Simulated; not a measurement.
**One shape, several levels: KBr (SMILES [K][Br])**

We compute a comparison of 6 runs (UHF/STO-3G, B2PLYP/STO-3G, r2SCAN0/STO-3G, wB97X/STO-3G, UMP2/STO-3G, CCSD(T)/STO-3G) of KBr. 

The results are computed with an electronic-structure code.

44 further runs of the same task are left out: 9 that didn't finish, 35 set aside as unsound or not needed.

**1. The system as given**

KBr has 2 atoms, charge 0, and is taken as a singlet. As SMILES, `[K][Br]`. The Br2–K1 distance was set to 4.272 Å, away from the relaxed value.

Bond lengths: K1–Br2 4.272 Å.

**2. A single-point energy at UHF/STO-3G (run 1)**

in.yaml

```yaml
basis:
  gaussian: {orbitals: STO-3G}
crystal:
  periodic: [false, false, false]
  atoms:
    - symbol: K
      position_ang: [2.439264, -0.889305, 1.224757]
    - symbol: Br
      position_ang: [-1.197500, 0.399500, -0.609300]
magnetization: {spin_polarized: true}
hamiltonian: {xc: hf}
accuracy: high
```

Started as:

```bash
dft run in.yaml --threads 1 --pin off --max-ram 2610MiB --events-out events.jsonl --progress --plain --runs-dir runs
```

The program printed:

```text
Warning: RAYON_NUM_THREADS=1 ignored (pool sized by the plan → 1); use --threads N
Functional definition: HF
  name "HF"
  exchange = exact_x
  correlation = 0
469 factors; integrals over basis functions are off by at most 6.8e-9 eV
mean field evaluation 1: about -85380.3232 eV, gradient 4.5e0 eV
mean field evaluation 2: about -85380.3375 eV, gradient 4.5e0 eV
mean field evaluation 4: about -85381.0896 eV, gradient 6.0e-1 eV
mean field evaluation 8: about -85381.1017 eV, gradient 5.7e-2 eV
mean field evaluation 16: about -85381.2533 eV, gradient 9.8e-1 eV
mean field evaluation 32: about -85381.0915 eV, gradient 5.3e-1 eV
mean field evaluation 64: about -85381.2933 eV, gradient 1.2e0 eV
mean field evaluation 96: about -85381.5189 eV, gradient 2.0e0 eV
mean field evaluation 128: about -85381.5917 eV, gradient 3.8e-1 eV
mean field -85381.72684359 eV, -3137.7205876890 hartree, gradient 3.8e-8 eV, S^2 0.869444; 5 other end points of the search recorded, 0 dependent functions left out
reference -85381.72684359 eV, -3137.7205876890 hartree; 27, 27 occupied and 4, 4 virtual orbitals, 469 factors
Total energy: -85381.72684359 eV, -3137.7205876890 hartree
```

It took 0.86 s on 1 thread of Arm Neoverse V2, shared host; peak memory 0.09 GiB.

**3. A single-point energy at B2PLYP/STO-3G (run 2)**

input.yaml

```yaml
crystal:
  periodic: [false, false, false]
  atoms:
    - {symbol: K, position_ang: [2.439264, -0.889305, 1.224757]}
    - {symbol: Br, position_ang: [-1.197500, 0.399500, -0.609300]}
basis:
  gaussian:
    orbitals: STO-3G
hamiltonian:
  xc: {name: B2PLYP}
correlation:
  frozen_orbitals: {Br: 9, K: 5}
accuracy: high
```

Started as:

```bash
dft run input.yaml --threads 1 --pin off --max-ram 2610MiB --events-out events.jsonl --progress --plain --runs-dir runs
```

The program printed, cut to the lines that bear on the results:

```text
Warning: RAYON_NUM_THREADS=1 ignored (pool sized by the plan → 1); use --threads N
Functional definition: B2PLYP
  name "B2PLYP"
[...]
469 factors; integrals over basis functions are off by at most 6.8e-9 eV
[...]
mean field -85422.73348659 eV, -3139.2275540240 hartree, gradient 8.4e-9 eV, S^2 0.000000; 2 other end points of the search recorded, 0 dependent functions left out; unrestricted orbitals would lower it
14 core orbitals not correlated: weight in the atoms' cores, before any rotation towards them, 1.000 or more for the frozen orbitals, at most 0.000 for the correlated occupied ones
reference -85422.73350596 eV, -3139.2275547357 hartree; 13, 13 occupied and 4, 4 virtual orbitals, 469 factors
second order -1.54456453 eV of doubles, -0.00000000 eV of singles
Total energy: -85423.15053839 eV, -3139.2428803946 hartree
```

Wall time 2.8 s (1 thread of Arm Neoverse V2, shared host); peak memory 0.12 GiB.

Runs 3 to 5 aren't shown in full; the table further down has their settings and results.

**4. The energy at CCSD(T)/STO-3G (run 6)**

molecule.yaml

```yaml
crystal:
  periodic: [false, false, false]
  atoms:
    - symbol: K
      position_ang: [2.439264, -0.889305, 1.224757]
    - symbol: Br
      position_ang: [-1.197500, 0.399500, -0.609300]
basis:
  gaussian:
    orbitals: STO-3G
correlation:
  method: ccsd_t
  frozen_orbitals: {Br: 9, K: 5}
accuracy: high
scf:
  omitted_lower_state_checks: [cluster_reference, increment]
```

Started as:

```bash
dft run molecule.yaml --threads 1 --pin off --max-ram 2610MiB --events-out events.jsonl --progress --plain --runs-dir runs
```

The program printed, cut to the lines that bear on the results:

```text
Warning: RAYON_NUM_THREADS=1 ignored (pool sized by the plan → 1); use --threads N
Functional definition: HF
  name "HF"
[...]
469 factors; integrals over basis functions are off by at most 6.8e-9 eV
[...]
mean field -85381.10175713 eV, -3137.6976161850 hartree, gradient 9.5e-8 eV, S^2 0.000000; 0 other end points of the search recorded, 0 dependent functions left out; unrestricted orbitals would lower it
14 core orbitals not correlated: weight in the atoms' cores, before any rotation towards them, 1.000 or more for the frozen orbitals, at most 0.000 for the correlated occupied ones
reference -85381.10175713 eV, -3137.6976161850 hartree; 13, 13 occupied and 4, 4 virtual orbitals, 469 factors
second order -0.65923268 eV of doubles, -0.00000000 eV of singles
cycle   1  -0.62056825 eV  change    3.9e-2 eV  update   1.9e-1
[...]
cycle  24  -1.14361899 eV  change   6.4e-10 eV  update   1.0e-9
perturbative correction -0.08701221 eV, -0.0031976397 hartree
WARN: these amplitudes may be one of several solutions (largest doubles amplitude 0.54, level shift 0.00 eV)
Total energy: -85382.33238833 eV, -3137.7428410475 hartree
Checks for a lower state left out: cluster_reference, increment
```

Run time: 0.38 s. Hardware: 1 thread of Arm Neoverse V2, shared host.

**5. Overview of the runs**

| run | level | frozen core orbitals | energy (Eh) | wall time |
| --- | --- | --- | --- | --- |
| 1 | UHF/STO-3G | – | -3137.720588 | 0.86 s |
| 2 | B2PLYP/STO-3G | 14 | -3139.242880 | 2.8 s |
| 3 | r2SCAN0/STO-3G | – | -3139.897152 | 5.1 s |
| 4 | wB97X/STO-3G | – | -3139.804849 | 8.7 s |
| 5 | UMP2/STO-3G | 14 | -3137.733801 | 1.3 s |
| 6 | CCSD(T)/STO-3G | 14 | -3137.742841 | 0.38 s |

**6. What came out**

```
                                           quantity           value
                                run 6: total energy  -3137.74284 Eh
run 6: correlation energy (14 core orbitals frozen)       -45.2 mEh
                              run 6: (T) correction       -3.20 mEh
                               run 6: T1 diagnostic           0.079
```

In words: Below the UHF energy at the same shape and in the same basis (STO-3G): UMP2 -13.2 mEh; CCSD(T) -22.3 mEh. Some of these start from another determinant than that one, so these aren't their correlation energies. Totals of different functionals can't be ranked against each other. In run 6 the T1 diagnostic is large, so a single reference may not serve. In runs 2, 6 the log says that unrestricted orbitals would lower the reference, so the values rest on an unstable closed-shell determinant (other closed-shell runs at this shape may share the fault). In runs 1, 2, 3, 4, 5, 6 the basis is minimal, so the values are rough. Spin contamination of the reference: run 1 ⟨S²⟩ = 0.87, run 5 ⟨S²⟩ = 0.87. Where it is this large, the reference is a mixture of spin states, and values that rest on it are in doubt. All runs together took 19 s, the longest 8.7 s.
